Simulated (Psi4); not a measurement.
# CH3ClIn (SMILES [CH3][In][Cl]): UB3LYP/def2-SVP (core potential)

What is the energy change on altering one bond length of CH3ClIn at UB3LYP/def2-SVP (core potential)? 

The results are computed with Psi4 1.11.

## (1) The molecule

CH3ClIn has 6 atoms, charge 0, and is taken as a doublet. As SMILES, `[CH3][In][Cl]`. Geometry: relaxed at PBE0-D4/def2-TZVP.

Bond lengths: C1–In2 2.214 Å, In2–Cl3 2.383 Å, C1–H4 1.090 Å, C1–H5 1.087 Å, C1–H6 1.090 Å. Angles: C1–In2–Cl3 112.2°, In2–C1–H4 106.0°, In2–C1–H5 110.5°, In2–C1–H6 106.1°, H4–C1–H5 111.6°, H4–C1–H6 110.7°, H5–C1–H6 111.6°.

## (2) The energy at UB3LYP/def2-SVP (core potential)

ch3clin.py

```python
import psi4

psi4.set_memory(1600000000)
psi4.set_num_threads(1)
psi4.set_output_file('ch3clin.out', False)

geom = psi4.geometry("""
0 2
C
In 1 2.213584
Cl 2 2.382865 1 112.17299
H 1 1.090143 2 106.03448 3 58.60162
H 1 1.087088 4 111.63849 2 -120.38508
H 1 1.090254 5 111.62199 4 124.51137
units angstrom
symmetry c1
no_reorient
no_com
""")

options = {'basis': 'def2-SVP', 'reference': 'uks', 'puream': True, 'e_convergence': 1e-09, 'd_convergence': 1e-08, 'scf_type': 'pk', 'dft_radial_points': 99, 'dft_spherical_points': 590, 'maxiter': 200}
psi4.set_options(options)

e = psi4.energy('b3lyp', molecule=geom)
print(f'total energy {e:.8f} hartree = {e * 27.211386:.5f} eV')
```

Command:

```
$ python ch3clin.py
```

ch3clin.out:

```text
[...]
    !!!  WARNING: ECP capability is in beta. Please check occupations closely.  !!!
[...]
  Running in c1 symmetry.
[...]
  Nuclear repulsion =  151.824048164443127
[...]
  Multiplicity = 2
[...]
  Nalpha       = 24
  Nbeta        = 23
[...]
    Number of basis functions: 73
[...]
   @UKS iter   1:  -689.80733487243594   -8.66642e-01   1.10034e-02 ADIIS/DIIS
[...]
   @UKS iter  14:  -690.17720572156736   -1.70530e-12   2.92030e-09 DIIS
[...]
   @S^2 Observed:                7.553168565E-01
[...]
    Orbital Energies [Eh]
    ---------------------
    Alpha Occupied:
       1A   -101.454678     2A    -10.200908     3A     -9.408254
       4A     -7.174219     5A     -7.169333     6A     -7.169054
       7A     -4.678699     8A     -3.084839     9A     -3.079540
      10A     -3.077100    11A     -0.794372    12A     -0.776850
      13A     -0.769751    14A     -0.768171    15A     -0.766271
      16A     -0.737700    17A     -0.687479    18A     -0.422691
      19A     -0.421649    20A     -0.400255    21A     -0.310745
      22A     -0.289696    23A     -0.287372    24A     -0.206773
    Alpha Virtual:
      25A     -0.065379    26A      0.010606    27A      0.023403
[...]
  @UKS Final Energy:  -690.17720572156736
   => Energetics <=
    Nuclear Repulsion Energy =            151.8240481644431270
    One-Electron Energy =               -1326.4538315726538258
    Two-Electron Energy =                 526.1512208757591225
    DFT Exchange-Correlation Energy =     -41.6986431891158347
    Empirical Dispersion Energy =           0.0000000000000000
    VV10 Nonlocal Energy =                  0.0000000000000000
    Total Energy =                       -690.1772057215673613
[...]
 Multipole Moments:
 ------------------------------------------------------------------------------------
     Multipole            Electronic (a.u.)      Nuclear  (a.u.)        Total (a.u.)
 ------------------------------------------------------------------------------------
 L = 1.  Multiply by 2.5417464519 to convert [e a0] to [Debye]
 Dipole X            :         -0.0005252            0.0005669            0.0000417
 Dipole Y            :         30.4261288          -29.4142599            1.0118689
 Dipole Z            :          8.4054530           -9.1073392           -0.7018861
 Magnitude           :                                                    1.2314718
[...]
```

Standard output:

```text
total energy -690.17720572 hartree = -18780.67835 eV
```

Run time: 12 s. Hardware: 1 thread of Intel Xeon 6975P-C (Granite Rapids), shared host; peak memory 0.84 GiB.

## (3) The distorted shape at the same level

input.dat

```
memory 1.6 GB

molecule {
  0 2
  C      0.632948    -0.259649    -0.212134
  In    -1.139152     1.052251    -0.015834
  Cl    -2.756852     0.159351     1.488766
  H      0.258448    -1.220849    -0.564634
  H      1.457300     0.235100    -1.011300
  H      1.051448    -0.352949     0.790266
  symmetry c1
  no_reorient
  no_com
}

set globals {
  basis                def2-SVP
  reference            uks
  puream               true
  e_convergence        1e-09
  d_convergence        1e-08
  scf_type             pk
  dft_radial_points    99
  dft_spherical_points 590
  maxiter              200
}

e_tot, wfn = energy('b3lyp', return_wfn=True)
oeprop(wfn, 'WIBERG_LOWDIN_INDICES', 'QUADRUPOLE', 'MAYER_INDICES', title='B3LYP')
```

Command:

```
$ psi4 -n 1 input.dat output.dat
```

output.dat:

```text
[...]
    !!!  WARNING: ECP capability is in beta. Please check occupations closely.  !!!
[...]
  Running in c1 symmetry.
[...]
  Nuclear repulsion =  151.191596699005402
[...]
  Multiplicity = 2
[...]
  Nalpha       = 24
  Nbeta        = 23
[...]
    Number of basis functions: 73
[...]
   @UKS iter   1:  -689.83608188386893   -9.13627e-01   1.03669e-02 ADIIS/DIIS
[...]
   @UKS iter  14:  -690.16615004432060   -1.47793e-12   4.24081e-09 DIIS
[...]
   @S^2 Observed:                7.553713894E-01
[...]
    Orbital Energies [Eh]
    ---------------------
    Alpha Occupied:
       1A   -101.455218     2A    -10.214384     3A     -9.408798
       4A     -7.174779     5A     -7.169867     6A     -7.169597
       7A     -4.679117     8A     -3.085265     9A     -3.080005
      10A     -3.077478    11A     -0.794855    12A     -0.776736
      13A     -0.770234    14A     -0.768556    15A     -0.766625
      16A     -0.738129    17A     -0.676982    18A     -0.423120
      19A     -0.400989    20A     -0.399528    21A     -0.310426
      22A     -0.290202    23A     -0.287636    24A     -0.207442
    Alpha Virtual:
      25A     -0.065671    26A      0.009255    27A      0.019958
[...]
  @UKS Final Energy:  -690.16615004432060
   => Energetics <=
    Nuclear Repulsion Energy =            151.1915966990054017
    One-Electron Energy =               -1325.2165836196418240
    Two-Electron Energy =                 525.5171675131360871
    DFT Exchange-Correlation Energy =     -41.6583306368203026
    Empirical Dispersion Energy =           0.0000000000000000
    VV10 Nonlocal Energy =                  0.0000000000000000
    Total Energy =                       -690.1661500443206023
[...]
 Multipole Moments:
 ------------------------------------------------------------------------------------
     Multipole            Electronic (a.u.)      Nuclear  (a.u.)        Total (a.u.)
 ------------------------------------------------------------------------------------
 L = 1.  Multiply by 2.5417464519 to convert [e a0] to [Debye]
 Dipole X            :        122.3114747         -121.3653776            0.9460971
 Dipole Y            :        -41.1662057           41.4032304            0.2370247
 Dipole Z            :        -44.0077799           43.3088114           -0.6989685
 Magnitude           :                                                    1.1999323
 L = 2.  Multiply by 1.3450342976 to convert [e a0^2] to [Debye ang]
 Quadrupole XX       :       -617.1577939          579.0652089          -38.0925850
 Quadrupole XY       :        121.5810290         -121.3107139            0.2703151
[...]
```

It took 13 s on 1 thread of Intel Xeon 6975P-C (Granite Rapids), shared host; peak memory 0.83 GiB.

## (4) Summary of results

At UB3LYP/def2-SVP (core potential):

| quantity | value |
| --- | --- |
| first shape: total energy | -690.17721 Eh |
| first shape: dipole moment | 3.13 D |
| first shape: HOMO energy (highest over α and β) | -5.63 eV |
| first shape: LUMO energy (lowest over α and β) | -3.43 eV |
| first shape: ⟨S²⟩ | 0.755 |
| distorted shape: total energy | -690.16615 Eh |
| distorted shape: dipole moment | 3.05 D |
| distorted shape: HOMO energy (highest over α and β) | -5.64 eV |
| distorted shape: LUMO energy (lowest over α and β) | -3.44 eV |
| distorted shape: ⟨S²⟩ | 0.755 |
| energy change with the C1–H5 bond stretched from 1.087 to 1.250 Å | 0.301 eV |

What this shows: With the C1–H5 bond stretched from 1.087 to 1.250 Å the energy rises by 0.30 eV (29.0 kJ/mol). The first shape isn't relaxed at this level, so the change isn't measured from a minimum.
